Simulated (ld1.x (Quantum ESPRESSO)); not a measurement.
# A PAW potential for Ra, from input to tests, part 2 of 2

Aim: build the potential from the settings below, then test how well it stands in for the atom: other configurations, scattering, ghost states and the plane-wave cutoff that it needs.

ld1.x (Quantum ESPRESSO) 7.5; PBE, scalar-relativistic. Earlier steps stand in the parts before.

### Step 3. Transferability test

File Ra.test.in:

```
 &input
   title='Ra', zed=88., rel=1, dft='PBE', iswitch=2,
   config='[Rn] 6d0 7s2 7p0'
 /
 &test
   file_pseudo='Ra.UPF', nconf=8,
   configts(1)='6s2 6p6 6d0 7s2 7p0',
   configts(2)='6s2 6p6 6d0 7s1 7p0',
   configts(3)='6s2 6p6 6d0 7s0 7p0',
   configts(4)='6s2 6p6 6d0 7s1.5 7p0',
   configts(5)='6s2 6p6 6d0 7s0 7p1',
   configts(6)='6s2 6p6 6d0.5 7s1.5 7p0',
   configts(7)='6s2 6p6 6d1 7s1 7p0',
   configts(8)='6s2 6p6 6d0 7s1 7p1'
 /
```

Command:

```
ld1.x < Ra.test.in > Ra.test.out
```

Ra.test.out, the pseudopotential blocks:

```text
     ---------------------- Testing the pseudopotential ----------------------

     Ra
     scalar relativistic calculation

     atomic number is 88.00   valence charge is 10.00
     dft =SLA  PW   PBX  PBC   lsd =0 sic =0 latt =0  beta=0.20 tr2=1.0E-14
     mesh =1287 r(mesh) =  99.25211 xmin = -7.00 dx = 0.01250

     n l     nl             e AE (Ry)        e PS (Ry)    De AE-PS (Ry)
     1 0     6S   1( 2.00)       -2.56992       -2.56989       -0.00003
     2 1     6P   1( 6.00)       -1.21853       -1.21850       -0.00003
     3 2     6D   1( 0.00)       -0.09640       -0.09639       -0.00001
     2 0     7S   1( 2.00)       -0.24118       -0.24118       -0.00000
     3 1     7P   1( 0.00)       -0.07414       -0.07413       -0.00001

     eps = 5.5E-15  iter =  7

     Etot =  -49948.629694 Ry,  -24974.314847 Ha, -679585.727526 eV
     Etotps =  -910.797068 Ry,    -455.398534 Ha,  -12392.025411 eV

     Ekin =     103.170429 Ry,      51.585215 Ha,    1403.705200 eV
     Encl =    -178.743768 Ry,     -89.371884 Ha,   -2431.932852 eV
     Ehrt =      37.315372 Ry,      18.657686 Ha,     507.701502 eV
     Ecxc =    -872.539102 Ry,    -436.269551 Ha,  -11871.499262 eV
     (Ecc =      -0.134372 Ry,      -0.067186 Ha,      -1.828221 eV)

     ---------------------- End of pseudopotential test ----------------------

     ---------------------- Testing the pseudopotential ----------------------

     Ra
     scalar relativistic calculation

     atomic number is 88.00   valence charge is 10.00
     dft =SLA  PW   PBX  PBC   lsd =0 sic =0 latt =0  beta=0.20 tr2=1.0E-14
     mesh =1287 r(mesh) =  99.25211 xmin = -7.00 dx = 0.01250

     n l     nl             e AE (Ry)        e PS (Ry)    De AE-PS (Ry)
     1 0     6S   1( 2.00)       -2.98740       -2.98065       -0.00675  !
     2 1     6P   1( 6.00)       -1.63136       -1.63039       -0.00097
     3 2     6D   1( 0.00)       -0.44988       -0.45096        0.00108
     2 0     7S   1( 1.00)       -0.56642       -0.56118       -0.00524  !
     3 1     7P   1( 0.00)       -0.34223       -0.34235        0.00012

     eps = 4.8E-15  iter = 15

     Etot =  -49948.229465 Ry,  -24974.114732 Ha, -679580.282135 eV
     Etotps =  -910.399141 Ry,    -455.199570 Ha,  -12386.611331 eV
     dEtot_ae =       0.400229 Ry
     dEtot_ps =       0.397928 Ry,   Delta E=       0.002301 Ry

     Ekin =     101.985247 Ry,      50.992624 Ha,    1387.579975 eV
     Encl =    -173.612655 Ry,     -86.806327 Ha,   -2362.120501 eV
     Ehrt =      33.467402 Ry,      16.733701 Ha,     455.347199 eV
     Ecxc =    -872.239135 Ry,    -436.119568 Ha,  -11867.418004 eV
     (Ecc =      -0.134372 Ry,      -0.067186 Ha,      -1.828221 eV)

     ---------------------- End of pseudopotential test ----------------------

     ---------------------- Testing the pseudopotential ----------------------

     Ra
     scalar relativistic calculation

     atomic number is 88.00   valence charge is 10.00
     dft =SLA  PW   PBX  PBC   lsd =0 sic =0 latt =0  beta=0.20 tr2=1.0E-14
     mesh =1287 r(mesh) =  99.25211 xmin = -7.00 dx = 0.01250

     n l     nl             e AE (Ry)        e PS (Ry)    De AE-PS (Ry)
     1 0     6S   1( 2.00)       -3.47235       -3.47161       -0.00075
     2 1     6P   1( 6.00)       -2.10639       -2.10726        0.00088
     3 2     6D   1( 0.00)       -0.85801       -0.86075        0.00275
     2 0     7S   1( 0.00)       -0.92561       -0.94220        0.01659  !
     3 1     7P   1( 0.00)       -0.63317       -0.63365        0.00048

     eps = 7.0E-15  iter = 25

     Etot =  -49947.483654 Ry,  -24973.741827 Ha, -679570.134856 eV
     Etotps =  -909.654707 Ry,    -454.827353 Ha,  -12376.482786 eV
     dEtot_ae =       1.146040 Ry
     dEtot_ps =       1.142362 Ry,   Delta E=       0.003678 Ry

     Ekin =     101.048202 Ry,      50.524101 Ha,    1374.830832 eV
     Encl =    -168.135902 Ry,     -84.067951 Ha,   -2287.605480 eV
     Ehrt =      29.360899 Ry,      14.680449 Ha,     399.475376 eV
     Ecxc =    -871.927906 Ry,    -435.963953 Ha,  -11863.183514 eV
     (Ecc =      -0.134372 Ry,      -0.067186 Ha,      -1.828221 eV)

     ---------------------- End of pseudopotential test ----------------------

     ---------------------- Testing the pseudopotential ----------------------

     Ra
     scalar relativistic calculation

     atomic number is 88.00   valence charge is 10.00
     dft =SLA  PW   PBX  PBC   lsd =0 sic =0 latt =0  beta=0.20 tr2=1.0E-14
     mesh =1287 r(mesh) =  99.25211 xmin = -7.00 dx = 0.01250

     n l     nl             e AE (Ry)        e PS (Ry)    De AE-PS (Ry)
     1 0     6S   1( 2.00)       -2.76908       -2.76674       -0.00234
     2 1     6P   1( 6.00)       -1.41592       -1.41657        0.00065
     3 2     6D   1( 0.00)       -0.26505       -0.26626        0.00121
     2 0     7S   1( 1.50)       -0.39858       -0.39634       -0.00224
     3 1     7P   1( 0.00)       -0.20243       -0.20305        0.00061

     eps = 4.4E-15  iter = 13

     Etot =  -49948.470269 Ry,  -24974.235134 Ha, -679583.558436 eV
     Etotps =  -910.638096 Ry,    -455.319048 Ha,  -12389.862481 eV
     dEtot_ae =       0.159425 Ry
     dEtot_ps =       0.158972 Ry,   Delta E=       0.000453 Ry

     Ekin =     102.617753 Ry,      51.308876 Ha,    1396.185656 eV
     Encl =    -176.286618 Ry,     -88.143309 Ha,   -2398.501631 eV
     Ehrt =      35.423410 Ry,      17.711705 Ha,     481.960045 eV
     Ecxc =    -872.392641 Ry,    -436.196320 Ha,  -11869.506551 eV
     (Ecc =      -0.134372 Ry,      -0.067186 Ha,      -1.828221 eV)

     ---------------------- End of pseudopotential test ----------------------

     ---------------------- Testing the pseudopotential ----------------------

     Ra
     scalar relativistic calculation

     atomic number is 88.00   valence charge is 10.00
     dft =SLA  PW   PBX  PBC   lsd =0 sic =0 latt =0  beta=0.20 tr2=1.0E-14
     mesh =1287 r(mesh) =  99.25211 xmin = -7.00 dx = 0.01250

     n l     nl             e AE (Ry)        e PS (Ry)    De AE-PS (Ry)
     1 0     6S   1( 2.00)       -3.08394       -3.08231       -0.00163
     2 1     6P   1( 6.00)       -1.72288       -1.72312        0.00024
     3 2     6D   1( 0.00)       -0.51430       -0.51611        0.00181
     2 0     7S   1( 0.00)       -0.61904       -0.62687        0.00783  !
     3 1     7P   1( 1.00)       -0.39418       -0.39404       -0.00014

     eps = 8.1E-15  iter = 21

     Etot =  -49948.004637 Ry,  -24974.002319 Ha, -679577.223198 eV
     Etotps =  -910.175868 Ry,    -455.087934 Ha,  -12383.573554 eV
     dEtot_ae =       0.625057 Ry
     dEtot_ps =       0.621200 Ry,   Delta E=       0.003857 Ry

     Ekin =     101.816187 Ry,      50.908093 Ha,    1385.279791 eV
     Encl =    -172.469257 Ry,     -86.234629 Ha,   -2346.563787 eV
     Ehrt =      32.626565 Ry,      16.313282 Ha,     443.907029 eV
     Ecxc =    -872.149363 Ry,    -436.074681 Ha,  -11866.196587 eV
     (Ecc =      -0.134372 Ry,      -0.067186 Ha,      -1.828221 eV)

     ---------------------- End of pseudopotential test ----------------------

     ---------------------- Testing the pseudopotential ----------------------

     Ra
     scalar relativistic calculation

     atomic number is 88.00   valence charge is 10.00
     dft =SLA  PW   PBX  PBC   lsd =0 sic =0 latt =0  beta=0.20 tr2=1.0E-14
     mesh =1287 r(mesh) =  99.25211 xmin = -7.00 dx = 0.01250

     n l     nl             e AE (Ry)        e PS (Ry)    De AE-PS (Ry)
     1 0     6S   1( 2.00)       -2.55068       -2.54771       -0.00297
     2 1     6P   1( 6.00)       -1.20190       -1.20306        0.00116
     3 2     6D   1( 0.50)       -0.08846       -0.09007        0.00161
     2 0     7S   1( 1.50)       -0.23432       -0.23184       -0.00249
     3 1     7P   1( 0.00)       -0.07231       -0.07303        0.00071

     eps = 2.6E-15  iter = 18

     Etot =  -49948.557130 Ry,  -24974.278565 Ha, -679584.740251 eV
     Etotps =  -910.725617 Ry,    -455.362808 Ha,  -12391.053264 eV
     dEtot_ae =       0.072563 Ry
     dEtot_ps =       0.071451 Ry,   Delta E=       0.001112 Ry

     Ekin =     102.499246 Ry,      51.249623 Ha,    1394.573281 eV
     Encl =    -178.164816 Ry,     -89.082408 Ha,   -2424.055806 eV
     Ehrt =      37.483742 Ry,      18.741871 Ha,     509.992292 eV
     Ecxc =    -872.543789 Ry,    -436.271895 Ha,  -11871.563031 eV
     (Ecc =      -0.134372 Ry,      -0.067186 Ha,      -1.828221 eV)

     ---------------------- End of pseudopotential test ----------------------

     ---------------------- Testing the pseudopotential ----------------------

     Ra
     scalar relativistic calculation

     atomic number is 88.00   valence charge is 10.00
     dft =SLA  PW   PBX  PBC   lsd =0 sic =0 latt =0  beta=0.20 tr2=1.0E-14
     mesh =1287 r(mesh) =  99.25211 xmin = -7.00 dx = 0.01250

     n l     nl             e AE (Ry)        e PS (Ry)    De AE-PS (Ry)
     1 0     6S   1( 2.00)       -2.53534       -2.52934       -0.00600  !
     2 1     6P   1( 6.00)       -1.18883       -1.18832       -0.00052
     3 2     6D   1( 1.00)       -0.08275       -0.08372        0.00097
     2 0     7S   1( 1.00)       -0.22924       -0.22559       -0.00365
     3 1     7P   1( 0.00)       -0.07170       -0.07187        0.00017

     eps = 3.8E-15  iter = 18

     Etot =  -49948.484125 Ry,  -24974.242063 Ha, -679583.746968 eV
     Etotps =  -910.654782 Ry,    -455.327391 Ha,  -12390.089511 eV
     dEtot_ae =       0.145568 Ry
     dEtot_ps =       0.142286 Ry,   Delta E=       0.003282 Ry

     Ekin =     102.121812 Ry,      51.060906 Ha,    1389.438030 eV
     Encl =    -177.853515 Ry,     -88.926757 Ha,   -2419.820344 eV
     Ehrt =      37.632496 Ry,      18.816248 Ha,     512.016197 eV
     Ecxc =    -872.555576 Ry,    -436.277788 Ha,  -11871.723393 eV
     (Ecc =      -0.134372 Ry,      -0.067186 Ha,      -1.828221 eV)

     ---------------------- End of pseudopotential test ----------------------

     ---------------------- Testing the pseudopotential ----------------------

     Ra
     scalar relativistic calculation

     atomic number is 88.00   valence charge is 10.00
     dft =SLA  PW   PBX  PBC   lsd =0 sic =0 latt =0  beta=0.20 tr2=1.0E-14
     mesh =1287 r(mesh) =  99.25211 xmin = -7.00 dx = 0.01250

     n l     nl             e AE (Ry)        e PS (Ry)    De AE-PS (Ry)
     1 0     6S   1( 2.00)       -2.67208       -2.66618       -0.00590  !
     2 1     6P   1( 6.00)       -1.31710       -1.31672       -0.00039
     3 2     6D   1( 0.00)       -0.16180       -0.16305        0.00125
     2 0     7S   1( 1.00)       -0.29543       -0.29176       -0.00367
     3 1     7P   1( 1.00)       -0.11853       -0.11882        0.00029

     eps = 5.2E-15  iter = 17

     Etot =  -49948.457627 Ry,  -24974.228813 Ha, -679583.386435 eV
     Etotps =  -910.627624 Ry,    -455.313812 Ha,  -12389.719995 eV
     dEtot_ae =       0.172067 Ry
     dEtot_ps =       0.169445 Ry,   Delta E=       0.002622 Ry

     Ekin =     102.309699 Ry,      51.154850 Ha,    1391.994374 eV
     Encl =    -176.922807 Ry,     -88.461404 Ha,   -2407.157424 eV
     Ehrt =      36.412617 Ry,      18.206309 Ha,     495.418899 eV
     Ecxc =    -872.427133 Ry,    -436.213566 Ha,  -11869.975843 eV
     (Ecc =      -0.134372 Ry,      -0.067186 Ha,      -1.828221 eV)

     ---------------------- End of pseudopotential test ----------------------
```

Excitation and ionisation energies from 6s2 6p6 6d0 7s2 7p0, with the error of the potential.

```tsv
valence configuration	charge	ΔE all-electron (eV)	error AE − PS (meV)
6s2 6p6 6d0 7s1 7p0	+1	5.445	+31
6s2 6p6 6d0 7s0 7p0	+2	15.593	+50
6s2 6p6 6d0 7s1.5 7p0	+0.5	2.169	+6.2
6s2 6p6 6d0 7s0 7p1	+1	8.504	+52
6s2 6p6 6d0.5 7s1.5 7p0	0	0.987	+15
6s2 6p6 6d1 7s1 7p0	0	1.981	+45
6s2 6p6 6d0 7s1 7p1	0	2.341	+36
```

### Step 4. Logarithmic derivatives

Taken from the files of the generation run. The phase is arctan(r·u′/u) with u = r·R, unwrapped, with energies in Ry. A pole is an energy at which the radial function vanishes at the test radius. The pseudo phase is shifted by a multiple of π to meet the all-electron one at the reference energy. Levels narrower than the energy grid can be missing from the poles. Left out: s, where the overlap operator is not positive , so their phases aren't trusted. The last column is the largest difference on the grid between −1 and +1 Ry.

| channel | radius (bohr) | reference (Ry) | poles AE | poles PS | window around the reference with phases within 0.05 rad (Ry) | largest difference near zero (rad) |
| --- | --- | --- | --- | --- | --- | --- |
| p | 3.68 | -0.07 | -1.09, 2.64 | -1.09, 2.24 | below 2.3 | 0.038 |
| d | 3.68 | -0.10 | 0.61, 4.57 | 0.60, 4.52 | below 1.8 | 0.010 |

Phases (rad) along the scan:

| E (Ry) | p AE | p PS | d AE | d PS |
| --- | --- | --- | --- | --- |
| -5.00 | 1.442 | 1.442 | 1.448 | 1.447 |
| -4.48 | 1.434 | 1.434 | 1.440 | 1.439 |
| -3.96 | 1.423 | 1.423 | 1.431 | 1.430 |
| -3.44 | 1.410 | 1.409 | 1.420 | 1.419 |
| -2.92 | 1.391 | 1.391 | 1.406 | 1.405 |
| -2.40 | 1.362 | 1.362 | 1.387 | 1.386 |
| -1.88 | 1.301 | 1.301 | 1.359 | 1.357 |
| -1.36 | 0.580 | 0.579 | 1.312 | 1.310 |
| -0.84 | -1.716 | -1.716 | 1.210 | 1.207 |
| -0.32 | -1.855 | -1.855 | 0.726 | 0.723 |
| 0.20 | -2.090 | -2.091 | -1.305 | -1.308 |
| 0.72 | -3.204 | -3.238 | -1.605 | -1.612 |
| 1.24 | -4.346 | -4.376 | -1.741 | -1.756 |
| 1.76 | -4.577 | -4.608 | -1.947 | -1.990 |
| 2.28 | -4.670 | -4.720 | -2.973 | -3.187 |
| 2.80 | -4.729 | -4.851 | -4.328 | -4.349 |
| 3.32 | -4.779 | -6.001 | -4.557 | -4.559 |
| 3.84 | -4.838 | -7.670 | -4.644 | -4.644 |
| 4.36 | -4.939 | -7.790 | -4.696 | -4.698 |
| 4.88 | -5.252 | -7.840 | -4.736 | -4.744 |

### Step 5. Cutoff and ghost test in a Bessel basis

This step uses the generator's waves and projectors in a separate script. Basis: spherical Bessel functions vanishing at 20 bohr, q² up to the cutoff; potential fixed at the reference.

No cutoffs are read. The overlap operator is not positive in s (lowest eigenvalue -0.013), so the test is not defined there. The ghost test is not conclusive.

### Step 6. Summary of results

This closing draws on all 2 parts.

```
                                                quantity                             value
                                                 cutoffs                    not determined
                                            bound ghosts                    not determined
                            largest test error (AE − PS)  +52 meV, for 6s2 6p6 6d0 7s0 7p1
largest phase difference near zero energy, channels read                         0.038 rad
         lowest eigenvalue of the overlap (Bessel basis)                        -0.013 (s)
```

In words: The overlap operator is not positive definite in s, so a plane-wave run would break down once the basis is large enough. By total energies transferability is fair: the largest error is 52 meV on 8.5 eV, for 6s2 6p6 6d0 7s0 7p1. No cutoffs are read. Ghosts could not be judged. Of the channels read, p scatters worst near zero energy, by up to 0.04 rad. All of this concerns the isolated atom, not yet a solid.

Time and hardware: the calculation behind this took 3.1 s of wall time on one thread of Arm Neoverse V1. The machine was shared, so the time is rough.
